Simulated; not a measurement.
# HgSb3: one candidate structure

Where does HgSb3 go from the start given, Cu3Au (L1_2) type (Pm-3m, No. 221)?

Method: DFT PBE, scalar-relativistic, plane waves, PAW.

## (1) Starting point

It takes space group Pm-3m (No. 221, cubic). Conventional cell: a = 4.736 Å, b = 4.736 Å, c = 4.736 Å, α = 90.00°, β = 90.00°, γ = 90.00°. Around Hg (site symmetry m-3m) lie 12 Sb at 3.35 Å. Around Sb (site symmetry 4/mmm) lie 4 Hg at 3.35 Å and 8 Sb at 3.35 Å.

As a file:

```cif
data_structure
_symmetry_space_group_name_H-M 'P 1'
_symmetry_Int_Tables_number 1
_cell_length_a 4.7357
_cell_length_b 4.7357
_cell_length_c 4.7357
_cell_angle_alpha 90.000
_cell_angle_beta 90.000
_cell_angle_gamma 90.000
_cell_volume 106.21
loop_
_atom_site_label
_atom_site_type_symbol
_atom_site_fract_x
_atom_site_fract_y
_atom_site_fract_z
_atom_site_occupancy
Hg1 Hg 0.00000 0.00000 0.00000 1
Sb1 Sb 0.00000 0.50000 0.50000 1
Sb2 Sb 0.50000 0.00000 0.50000 1
Sb3 Sb 0.50000 0.50000 0.00000 1
```

This is candidate A: Cu3Au (L1_2) type (Pm-3m, No. 221).

## (2) A first look at the start (candidate A)

Contents of input.yaml:

```yaml
crystal:
  lattice:
    - [4.7357188715, 0.0, 0.0]
    - [0.0, 4.7357188715, 0.0]
    - [0.0, 0.0, 4.7357188715]
  atoms:
    - { symbol: Hg, position: [0.0, 0.0, 0.0] }
    - { symbol: Sb, position: [0.0, 0.5, 0.5] }
    - { symbol: Sb, position: [0.5, 0.0, 0.5] }
    - { symbol: Sb, position: [0.5, 0.5, 0.0] }
basis:
  ecutwfc: 420
kpoints:
  mp_grid: { grid: [4, 4, 4] }
hamiltonian:
  xc: pbe
scf:
  occupations: { method: gaussian, width: 0.1 }
  lower_state_search: "off"
output:
  forces: true
  stress: true
  eigenvalues: true
```

The run is started by

```sh
$ dft run input.yaml --threads 1 --pin off --max-ram 2560MiB --backend cpu --events-out ev --progress --plain --runs-dir out
```

Output:

```text
Warning: RAYON_NUM_THREADS=1 ignored (pool sized by the plan → 1); use --threads N
Engine: dft, aarch64-unknown-linux-gnu
Pseudopotentials: kind: paw
Pseudopotential: Hg, paw, valence charge 20, recommended cutoff 420 eV (normal), Hg.paw
Pseudopotential: Sb, paw, valence charge 15, recommended cutoff 420 eV (normal), Sb.paw
Functional definition: PBE
  parameter kappa = 0.804
  parameter beta = 0.06672455060314922
  exchange = pbe_x(kappa = kappa, mu = beta*pi^2/3)
  correlation = pbe_c(beta = beta)
Crystal: 4 atoms, lattice volume = 106.208 Å³
Basis set: ecut = 420 eV, 2103 PW (Γ), exchange–correlation on 64×64×64 points (8 copies of the dense FFT grid, shifted against one another)
Bands: 39, of which v1, the nominal top of the filled ones, is band 33 counted from 1 (32 counted from 0)
Symmetry: 48 space group operations
Space group: Pm-3m (ITA 221), of the structure as read, at distance tolerance 4.7e-5 Å
k-points: 10 of 64
Non-local potential: Hg, projectors of the file, l = 0: 3, l = 1: 2, l = 2: 2, l = 3: 1
Non-local potential: Sb, projectors of the file, l = 0: 2, l = 1: 2, l = 2: 2, l = 3: 2
PAW form: soft (Blöchl's): semilocal exchange-correlation on the pseudo side does not see the compensation charge
PAW one-centre angular grid: Hg, 590 points (default); XC on 64 Gauss nodes
PAW one-centre angular grid: Sb, 590 points (default); XC on 64 Gauss nodes
Initial density: superposition of atomic densities (neutral atoms: chi_scale 0, normalization atom), corrected by the library's trained network
Initial wavefunctions: pseudopotential atomic-orbital guess
Functional: x = pbe(κ = 0.804, μ = 0.2195149727645171), c = pbe(β = 0.06672455060314922)
SCF iter   1: F=—  HF=-33265.732539 eV  |F-HF|=—  |Δ(HF+E_count)|=         —  Δρ=2.10e-3  dr2=1.18e-2  ethr=1.77e-3  ⟨swp⟩=7.4  Hψ=1587  notcnv=0
preconditioner: auto → Kerker (q_TF=auto, 2.514 Å⁻¹)  [metal: Δε(μ)=0.120 eV  Ē_g=8.448 eV  σ=0.100 eV  W_gap=0.49  n_scr=26 (ndim 8)  ℏωp=18.7 eV  f_vac=0.000  D(μ)=5.19/eV (n_scr^D=56)]
SCF iter   2: F=—  HF=-33265.731060 eV  |F-HF|=—  |Δ(HF+E_count)|=   1.48e-3  Δρ=1.36e-3  dr2=6.39e-3  ethr=1.81e-5  ⟨swp⟩=1.9  Hψ=551  notcnv=0
preconditioner: auto → Resta (q_TF=auto, 2.514 Å⁻¹)  ε∞=5.9  [insulator: Δε(μ)=0.125 eV  Ē_g=8.445 eV  σ=0.100 eV  W_gap=0.51  n_scr=26 (ndim 8)  ℏωp=18.7 eV  f_vac=0.000  D(μ)=5.20/eV (n_scr^D=56)  ε∞_Penn≈5.9]
SCF iter   3: F=—  HF=-33265.729117 eV  |F-HF|=—  |Δ(HF+E_count)|=   1.94e-3  Δρ=4.11e-4  dr2=1.47e-4  ethr=9.83e-6  ⟨swp⟩=2.0  Hψ=502  notcnv=0
SCF iter   4: F=—  HF=-33265.729126 eV  |F-HF|=—  |Δ(HF+E_count)|=   8.98e-6  Δρ=1.55e-4  dr2=2.58e-5  ethr=2.26e-7  ⟨swp⟩=2.0  Hψ=640  notcnv=0
SCF iter   5: F=—  HF=-33265.729105 eV  |F-HF|=—  |Δ(HF+E_count)|=   2.05e-5  Δρ=3.15e-5  dr2=1.24e-6  ethr=3.98e-8  ⟨swp⟩=2.0  Hψ=407  notcnv=0
SCF iter   6: F=-33265.729106 eV  HF=-33265.729106 eV  |F-HF|=2.88e-8  |Δ(HF+E_count)|=   6.65e-7  Δρ=6.80e-6  dr2=4.20e-8  ethr=1.54e-10  ⟨swp⟩=8.4  Hψ=1970  notcnv=0
SCF 1 converged in 6 iterations: F = -33265.729106 eV  dr2 = 4.20e-8
SCF converged after 6 iterations
Free energy (F): -33265.729106 eV
Harris-Foulkes:  -33265.729106 eV  (|F-HF|=2.88e-8)
Internal energy: -33265.702762 eV  (E = F + TS)
E sigma→0 (E₀):  -33265.715934 eV
Entropy (-TS):   -0.026344 eV (-6.586 meV/atom)
Fermi energy:    12.053690 eV
--- Per-component energies (eV) ---
  E_band       = -852.567521
  E_kinetic    = 1224.183021
  E_local      = -7069.234900  (includes V_loc(G=0)·N_el)
  E_nonlocal   = 1155.971262
  E_hartree    = 3154.115378
  E_xc         = -636.333490
  E_vxc        = -551.681907  (∫ρ·V_xc dr)
  E_paw        = -23667.569494  (= ΣΔE_a)
  E_vpaw       = -1920.030985  (= ΣTr[D̂ρ^β])
  E_aug_tail   = 0.000933  (compensation charges beyond the density's cutoff)
  E_ewald      = -7426.835472
  E_smearing   = -0.026344  (= −TS)
  E_closure    = -0.000000  (closes the sum)
  Σ components = -33265.729106   (vs F -33265.729106, Δ=0.00e0)
--- Forces (eV/Å), atoms counted from 1 ---
  atom   1  Hg    -0.00000000     0.00000000     0.00000000
  atom   2  Sb     0.00000000    -0.00000000     0.00000000
  atom   3  Sb     0.00000000    -0.00000000    -0.00000000
  atom   4  Sb     0.00000000     0.00000000     0.00000000
  max |Σ_I F_I| component: 1.09e-28 eV/Å
--- Stress (GPa, compression-positive) ---
        1.595945       0.000000       0.000000
        0.000000       1.595945       0.000000
        0.000000       0.000000       1.595945
  P = ⅓ Tr σ = 1.5959 GPa (15.959 kbar)
--- Band table (eV; the first three rows and the last of 10) ---
  k-point 0: bands = ["-102.5686", "-51.0146", "-51.0146", "-51.0146", "-17.2588", "-17.2588", "-17.2588", "-17.2478", "-17.2113", "-17.2113", "-17.1861", "-17.1861", "-17.1861", "-17.1830", "-17.1830", "-17.1497", "-17.1428", "-17.1428", "-17.1428", "-0.2320", "4.1901", "4.1901", "5.4716", "5.4716", "5.4716", "6.0845", "6.0845", "7.8941", "7.8941", "7.8941", "9.2946", "12.7257", "12.7257", "12.7257", "14.4671", "14.4671", "14.4671", "17.4403", "17.9569"]
  k-point 1: bands = ["-102.5686", "-51.0146", "-51.0146", "-51.0146", "-17.2574", "-17.2425", "-17.2425", "-17.2393", "-17.2108", "-17.2033", "-17.1907", "-17.1875", "-17.1864", "-17.1864", "-17.1828", "-17.1596", "-17.1596", "-17.1572", "-17.1428", "0.1586", "3.2113", "4.4271", "5.3531", "5.3531", "5.4740", "5.6599", "5.7962", "8.1666", "8.4519", "8.4519", "11.1910", "11.9100", "11.9100", "12.1702", "13.0101", "14.1764", "14.1764", "17.9926", "18.2515"]
  k-point 2: bands = ["-102.5686", "-51.0147", "-51.0146", "-51.0146", "-17.2559", "-17.2259", "-17.2100", "-17.2061", "-17.2061", "-17.2033", "-17.2001", "-17.2001", "-17.1907", "-17.1890", "-17.1830", "-17.1830", "-17.1827", "-17.1694", "-17.1428", "0.9790", "1.8551", "4.8998", "5.2532", "5.2532", "5.2678", "5.4764", "5.5972", "8.5036", "9.5566", "9.5566", "10.3666", "10.3666", "11.3710", "11.7697", "14.6553", "14.6553", "14.7435", "15.7271", "17.5580"]
  k-point 9: bands = ["-102.5686", "-51.0146", "-51.0146", "-51.0146", "-17.2311", "-17.2311", "-17.2311", "-17.2264", "-17.2264", "-17.2264", "-17.2141", "-17.1848", "-17.1848", "-17.1848", "-17.1773", "-17.1773", "-17.1498", "-17.1498", "-17.1498", "2.7476", "2.7476", "2.7476", "5.5730", "5.5730", "5.9508", "5.9508", "5.9508", "6.2349", "7.3454", "7.3454", "7.3454", "8.1117", "15.8277", "15.8277", "16.0395", "16.0395", "16.0395", "20.3797", "20.3797"]
```

Wall time 2.4 s (1 thread of Arm Neoverse V1, shared host); peak memory 0.35 GiB.

Read-out: pressure 1.6 GPa, largest force 0.00 eV/Å, gap on this mesh none (metal). By this gap the next run takes a mesh of 10×10×10.

## (3) The relaxation (candidate A)

Changes to input.yaml since step 2:

```diff
@@ -13,3 +13,3 @@
 kpoints:
-  mp_grid: { grid: [4, 4, 4] }
+  mp_grid: { grid: [10, 10, 10] }
 hamiltonian:
@@ -18,3 +18,2 @@
   occupations: { method: gaussian, width: 0.1 }
-  lower_state_search: "off"
 output:
@@ -23 +22,6 @@
   eigenvalues: true
+relax:
+  adjacent_minimum: "off"
+  f_tol: 0.01
+  max_steps: 80
+  cell: { stress_tol: 0.05 }
```

The run is started by

```sh
$ dft run input.yaml --threads 1 --pin off --max-ram 2560MiB --backend cpu --events-out ev --progress --plain --runs-dir out
```

Output:

```text
Warning: RAYON_NUM_THREADS=1 ignored (pool sized by the plan → 1); use --threads N
[... 9 set-up lines as earlier in the session ...]
Crystal: 4 atoms, lattice volume = 106.208 Å³
Basis set: ecut = 420 eV, 2103 PW (Γ), exchange–correlation on 64×64×64 points (8 copies of the dense FFT grid, shifted against one another)
Bands: 39, of which v1, the nominal top of the filled ones, is band 33 counted from 1 (32 counted from 0)
[... 2 set-up lines as earlier in the session ...]
k-points: 56 of 1000
[... 8 set-up lines as earlier in the session ...]
SCF iter   1: F=—  HF=-33265.851964 eV  |F-HF|=—  |Δ(HF+E_count)|=         —  Δρ=1.27e-3  dr2=2.02e-3  ethr=1.77e-3  ⟨swp⟩=7.8  Hψ=8986  notcnv=0
preconditioner: auto → Kerker (q_TF=auto, 2.514 Å⁻¹)  [metal: Δε(μ)=0.031 eV  Ē_g=8.450 eV  σ=0.100 eV  W_gap=0.17  n_scr=26 (ndim 8)  ℏωp=18.7 eV  f_vac=0.000  D(μ)=2.29/eV (n_scr^D=18)]
SCF iter   2: F=—  HF=-33265.852019 eV  |F-HF|=—  |Δ(HF+E_count)|=   5.42e-5  Δρ=7.23e-4  dr2=7.07e-4  ethr=3.10e-6  ⟨swp⟩=3.1  Hψ=4316  notcnv=0
SCF iter   3: F=—  HF=-33265.851985 eV  |F-HF|=—  |Δ(HF+E_count)|=   3.36e-5  Δρ=2.06e-4  dr2=9.81e-5  ethr=1.09e-6  ⟨swp⟩=2.0  Hψ=2604  notcnv=0
SCF iter   4: F=—  HF=-33265.851939 eV  |F-HF|=—  |Δ(HF+E_count)|=   4.64e-5  Δρ=7.63e-5  dr2=8.07e-6  ethr=1.51e-7  ⟨swp⟩=2.0  Hψ=2864  notcnv=0
SCF iter   5: F=—  HF=-33265.851939 eV  |F-HF|=—  |Δ(HF+E_count)|=   1.54e-8  Δρ=2.90e-5  dr2=1.35e-6  ethr=1.24e-8  ⟨swp⟩=2.1  Hψ=3792  notcnv=0
SCF iter   6: F=-33265.851939 eV  HF=-33265.851939 eV  |F-HF|=1.41e-8  |Δ(HF+E_count)|=   1.95e-8  Δρ=9.50e-6  dr2=9.80e-8  ethr=1.54e-10  ⟨swp⟩=7.7  Hψ=10790  notcnv=0
SCF 1 converged in 6 iterations: F = -33265.851939 eV  dr2 = 9.80e-8
relax step   1: F+E_penalty+E_count = -33265.85193861 eV  Δ(F+E_penalty+E_count) = +0.000e0 eV  max|allowed force component| = 5.719e-29 eV/Å  Δτ_max = 0.0000 Å  P = +1.641 GPa  Ω = 106.208 Å³  (6 SCF iters, dr2 threshold 1.00e-7 eV, accepted)
Crystal: 4 atoms, lattice volume = 110.711 Å³
Basis set: ecut = 420 eV, 2109 PW (Γ), exchange–correlation on 64×64×64 points (8 copies of the dense FFT grid, shifted against one another)
Initial density: handed on by an earlier stage of this run
Initial wavefunctions: those handed on with the density
iter 1 solved again at ethr=6.11e-6 eV; its pass at ethr=3.10e-3 eV (dr2=3.97e-3 eV) is discarded
SCF iter   1: F=—  HF=-33265.864436 eV  |F-HF|=—  |Δ(HF+E_count)|=         —  Δρ=1.17e-3  dr2=3.98e-3  ethr=6.11e-6  ⟨swp⟩=1.2  Hψ=11910  notcnv=0
preconditioner: auto → Kerker (q_TF=auto, 2.497 Å⁻¹)  [metal: Δε(μ)=0.017 eV  Ē_g=8.290 eV  σ=0.100 eV  W_gap=0.10  n_scr=26 (ndim 8)  ℏωp=18.3 eV  f_vac=0.000  D(μ)=2.52/eV (n_scr^D=18)]
SCF iter   2: F=—  HF=-33265.863696 eV  |F-HF|=—  |Δ(HF+E_count)|=   7.41e-4  Δρ=5.61e-4  dr2=1.26e-3  ethr=6.11e-6  ⟨swp⟩=2.0  Hψ=2331  notcnv=0
SCF iter   3: F=—  HF=-33265.863382 eV  |F-HF|=—  |Δ(HF+E_count)|=   3.14e-4  Δρ=1.78e-4  dr2=7.77e-5  ethr=1.94e-6  ⟨swp⟩=2.0  Hψ=2760  notcnv=0
SCF iter   4: F=—  HF=-33265.863333 eV  |F-HF|=—  |Δ(HF+E_count)|=   4.93e-5  Δρ=3.64e-5  dr2=3.03e-6  ethr=1.20e-7  ⟨swp⟩=2.0  Hψ=2621  notcnv=0
SCF iter   5: F=-33265.863332 eV  HF=-33265.863332 eV  |F-HF|=3.45e-8  |Δ(HF+E_count)|=   1.62e-7  Δρ=1.32e-5  dr2=2.48e-7  ethr=6.15e-10  ⟨swp⟩=7.4  Hψ=9465  notcnv=0
SCF 2 converged in 5 iterations: F = -33265.863332 eV  dr2 = 2.48e-7
relax step   2: F+E_penalty+E_count = -33265.86333244 eV  Δ(F+E_penalty+E_count) = -1.139e-2 eV  max|allowed force component| = 8.168e-30 eV/Å  Δτ_max = 0.0000 Å  P = -0.657 GPa  Ω = 110.711 Å³  energy of the carried Pulay correction = -1.121e-3 eV  (5 SCF iters, dr2 threshold 4.00e-7 eV, accepted)
Crystal: 4 atoms, lattice volume = 109.386 Å³
iter 1 solved again at ethr=5.64e-7 eV; its pass at ethr=3.10e-3 eV (dr2=3.67e-4 eV) is discarded
SCF iter   1: F=—  HF=-33265.866674 eV  |F-HF|=—  |Δ(HF+E_count)|=         —  Δρ=3.28e-4  dr2=3.06e-4  ethr=5.64e-7  ⟨swp⟩=2.9  Hψ=11485  notcnv=0
preconditioner: auto → Kerker (q_TF=auto, 2.502 Å⁻¹)  [metal: Δε(μ)=0.018 eV  Ē_g=8.314 eV  σ=0.100 eV  W_gap=0.10  n_scr=26 (ndim 8)  ℏωp=18.4 eV  f_vac=0.000  D(μ)=2.46/eV (n_scr^D=18)]
SCF iter   2: F=—  HF=-33265.866587 eV  |F-HF|=—  |Δ(HF+E_count)|=   8.69e-5  Δρ=1.57e-4  dr2=9.42e-5  ethr=4.70e-7  ⟨swp⟩=2.0  Hψ=2342  notcnv=0
SCF iter   3: F=—  HF=-33265.866563 eV  |F-HF|=—  |Δ(HF+E_count)|=   2.38e-5  Δρ=4.85e-5  dr2=5.68e-6  ethr=1.45e-7  ⟨swp⟩=2.0  Hψ=2757  notcnv=0
SCF iter   4: F=-33265.866562 eV  HF=-33265.866562 eV  |F-HF|=6.59e-8  |Δ(HF+E_count)|=   1.26e-6  Δρ=9.84e-6  dr2=1.88e-7  ethr=6.15e-10  ⟨swp⟩=5.1  Hψ=9035  notcnv=0
SCF 3 converged in 4 iterations: F = -33265.866562 eV  dr2 = 1.88e-7
relax step   3: F+E_penalty+E_count = -33265.86656217 eV  Δ(F+E_penalty+E_count) = -3.230e-3 eV  max|allowed force component| = 1.453e-29 eV/Å  Δτ_max = 0.0000 Å  P = -0.038 GPa  Ω = 109.386 Å³  energy of the carried Pulay correction = -7.960e-4 eV  (4 SCF iters, dr2 threshold 4.00e-7 eV, accepted)
Initial wavefunctions: pseudopotential atomic-orbital guess (no wavefunctions were taken with the density)
iter 1 solved again at ethr=7.66e-8 eV; its pass at ethr=3.10e-3 eV (dr2=4.98e-5 eV) is discarded
SCF iter   1: F=—  HF=-33265.867160 eV  |F-HF|=—  |Δ(HF+E_count)|=         —  Δρ=1.58e-4  dr2=1.06e-6  ethr=7.66e-8  ⟨swp⟩=3.6  Hψ=14232  notcnv=0
preconditioner: auto → Kerker (q_TF=auto, 2.502 Å⁻¹)  [metal: Δε(μ)=0.018 eV  Ē_g=8.321 eV  σ=0.100 eV  W_gap=0.10  n_scr=26 (ndim 8)  ℏωp=18.4 eV  f_vac=0.000  D(μ)=2.47/eV (n_scr^D=18)]
SCF iter   2: F=—  HF=-33265.867274 eV  |F-HF|=—  |Δ(HF+E_count)|=   1.14e-4  Δρ=8.00e-5  dr2=3.07e-7  ethr=1.62e-9  ⟨swp⟩=3.0  Hψ=4115  notcnv=0
SCF iter   3: F=—  HF=-33265.867321 eV  |F-HF|=—  |Δ(HF+E_count)|=   4.65e-5  Δρ=4.01e-6  dr2=1.89e-8  ethr=4.73e-10  ⟨swp⟩=2.0  Hψ=2814  notcnv=0
SCF iter   4: F=—  HF=-33265.867321 eV  |F-HF|=—  |Δ(HF+E_count)|=   2.75e-8  Δρ=2.12e-6  dr2=5.42e-9  ethr=2.90e-11  ⟨swp⟩=2.2  Hψ=3738  notcnv=0
SCF iter   5: F=—  HF=-33265.867321 eV  |F-HF|=—  |Δ(HF+E_count)|=   2.00e-8  Δρ=3.65e-7  dr2=1.27e-10  ethr=8.34e-12  ⟨swp⟩=2.0  Hψ=2800  notcnv=0
SCF iter   6: F=-33265.867321 eV  HF=-33265.867321 eV  |F-HF|=3.64e-11  |Δ(HF+E_count)|=  1.46e-11  Δρ=1.30e-7  dr2=1.60e-11  ethr=1.00e-12  ⟨swp⟩=5.5  Hψ=7500  notcnv=0
SCF 4 converged in 6 iterations: F = -33265.867321 eV  dr2 = 1.60e-11
relax step   4: F+E_penalty+E_count = -33265.86732084 eV  Δ(F+E_penalty+E_count) = -7.587e-4 eV  max|allowed force component| = 1.709e-29 eV/Å  Δτ_max = 0.0000 Å  P = -0.043 GPa  Ω = 109.386 Å³  stress off target by 4.28e-2 GPa  SCF on the basis re-selected at this cell (its energy is not comparable with the rows above)  (6 SCF iters)
basis re-selected at this cell: Δ(F+E_penalty+E_count) = -7.587e-4 eV, ΔP = -0.005 GPa vs the last step (what re-selecting the basis moved, of the pressure what is left beyond the Pulay correction that the steps carried, after the strain that the cell walked since its last selection, with what the two solves' SCF thresholds leave and, on support functions, any second-order correction that the steps lacked; it is no measure of the basis error at this ecutwfc). This SCF's stress stands 4.28e-2 GPa from its target on what of the cell is left free (relax.cell.stress_tol is 5.00e-2 GPa) and its largest allowed force component is 1.71e-29 eV/Å (relax.f_tol is 1.00e-2 eV/Å): within both
SCF converged after 6 iterations
Free energy (F): -33265.867321 eV
Harris-Foulkes:  -33265.867321 eV  (|F-HF|=3.64e-11)
Internal energy: -33265.854983 eV  (E = F + TS)
E sigma→0 (E₀):  -33265.861152 eV
Entropy (-TS):   -0.012338 eV (-3.084 meV/atom)
Fermi energy:    11.548267 eV
--- Per-component energies (eV) ---
  E_band       = -881.986032
  E_kinetic    = 1222.339402
  E_local      = -7183.790782  (includes V_loc(G=0)·N_el)
  E_nonlocal   = 1155.621046
  E_hartree    = 3196.772259
  E_xc         = -635.494182
  E_vxc        = -550.512108  (∫ρ·V_xc dr)
  E_paw        = -23667.094593  (= ΣΔE_a)
  E_vpaw       = -1919.188858  (= ΣTr[D̂ρ^β])
  E_aug_tail   = 0.000926  (compensation charges beyond the density's cutoff)
  E_ewald      = -7354.209059
  E_smearing   = -0.012338  (= −TS)
  E_closure    = 0.000000  (closes the sum)
  Σ components = -33265.867321   (vs F -33265.867321, Δ=0.00e0)
--- Forces (eV/Å), atoms counted from 1 ---
  atom   1  Hg     0.00000000     0.00000000    -0.00000000
  atom   2  Sb    -0.00000000     0.00000000    -0.00000000
  atom   3  Sb    -0.00000000     0.00000000     0.00000000
  atom   4  Sb    -0.00000000    -0.00000000     0.00000000
  max |Σ_I F_I| component: 4.10e-29 eV/Å
--- Stress (GPa, compression-positive) ---
       -0.042795       0.000000      -0.000000
        0.000000      -0.042795       0.000000
       -0.000000       0.000000      -0.042795
  P = ⅓ Tr σ = -0.0428 GPa (-0.428 kbar)
--- Band table (eV; the first three rows and the last of 56) ---
  k-point 0: bands = ["-103.0754", "-51.5220", "-51.5220", "-51.5220", "-17.6944", "-17.6944", "-17.6944", "-17.6755", "-17.6710", "-17.6710", "-17.6474", "-17.6474", "-17.6474", "-17.6181", "-17.6181", "-17.6159", "-17.5891", "-17.5891", "-17.5891", "-0.4890", "3.7360", "3.7360", "4.9800", "4.9800", "4.9800", "5.5354", "5.5354", "7.5638", "7.5638", "7.5638", "8.7999", "12.2182", "12.2182", "12.2182", "13.9513", "13.9513", "13.9513", "16.9209", "17.3681"]
  k-point 1: bands = ["-103.0754", "-51.5220", "-51.5220", "-51.5220", "-17.6940", "-17.6920", "-17.6920", "-17.6742", "-17.6709", "-17.6698", "-17.6477", "-17.6474", "-17.6474", "-17.6193", "-17.6181", "-17.6171", "-17.5917", "-17.5917", "-17.5891", "-0.4274", "3.5788", "3.7731", "4.9589", "4.9589", "4.9804", "5.4056", "5.4905", "7.5660", "7.6538", "7.6538", "9.2226", "12.0956", "12.1247", "12.1247", "13.5618", "13.7835", "13.7835", "17.1946", "17.5762"]
  k-point 2: bands = ["-103.0754", "-51.5220", "-51.5220", "-51.5220", "-17.6931", "-17.6850", "-17.6850", "-17.6709", "-17.6703", "-17.6663", "-17.6486", "-17.6473", "-17.6473", "-17.6226", "-17.6204", "-17.6181", "-17.5990", "-17.5990", "-17.5891", "-0.2448", "3.1247", "3.8813", "4.9070", "4.9070", "4.9815", "5.2198", "5.3610", "7.6344", "7.9122", "7.9122", "10.1674", "11.7442", "11.7442", "11.8178", "12.8491", "13.6287", "13.6287", "17.4248", "17.7072"]
  k-point 55: bands = ["-103.0754", "-51.5220", "-51.5220", "-51.5220", "-17.6762", "-17.6762", "-17.6762", "-17.6734", "-17.6656", "-17.6656", "-17.6656", "-17.6407", "-17.6407", "-17.6222", "-17.6222", "-17.6222", "-17.6041", "-17.6041", "-17.6041", "2.3587", "2.3587", "2.3587", "5.0718", "5.0718", "5.4226", "5.4226", "5.4226", "6.0042", "7.0081", "7.0081", "7.0081", "7.6545", "15.2514", "15.2514", "15.3938", "15.3938", "15.3938", "19.7168", "19.7168"]
--- Relaxed structure (3 steps of the walk, 3 accepted, 1 SCFs on fresh bases) ---
  F+E_penalty+E_count = -33265.86732084 eV   max|allowed force component| = 1.709e-29 eV/Å   (the final SCF, on the basis selected at the relaxed cell)
  cell:  # Å, volume = 109.3859 Å³
    - [4.78248641302161, 6.419766481290787e-35, 1.3481509610710648e-33]
    - [1.925929944387236e-34, 4.78248641302161, 6.419766481290785e-35]
    - [6.419766481290785e-35, 6.419766481290785e-35, 4.78248641302161]
  atoms:
    - { symbol: Hg, position: [5.1364739108569906e-36, -4.027763369594038e-36, -5.824867321713877e-37] }
    - { symbol: Sb, position: [-1.1384967946941541e-35, 0.5, 0.5] }
    - { symbol: Sb, position: [0.5, 2.1810156619451954e-36, 0.5] }
    - { symbol: Sb, position: [0.5, 0.5, 9.002067678959006e-37] }
```

Wall time 51 s (1 thread of Arm Neoverse V1, shared host); peak memory 0.47 GiB.

Step by step:

```csv
step,E - E(step 1) (eV/cell),largest force component (eV/Å),pressure (GPa),volume (Å³)
1,0.0000,0.0000,1.64,106.21
2,-0.0114,0.0000,-0.66,110.71
3,-0.0146,0.0000,-0.04,109.39
4,-0.0154,0.0000,-0.04,109.39
```

Step 1 is the start. Step 4 repeats the geometry before it on a plane-wave basis chosen anew for that cell, so its energy need not be comparable with the rows above.

|  | before | after | change |
| --- | --- | --- | --- |
| a (Å) | 4.736 | 4.782 | +1.0 % |
| b (Å) | 4.736 | 4.782 | +1.0 % |
| c (Å) | 4.736 | 4.782 | +1.0 % |
| volume (Å³/atom) | 26.55 | 27.35 | +3.0 % |
| shortest distance (Å) | 3.349 | 3.382 | +1.0 % |
| space group (0.01 Å) | Pm-3m | Pm-3m | same |

Forces and stress were held to the start's 48 operations: a distortion of lower symmetry was not tested.

(Part 1 of 2 ends here.)
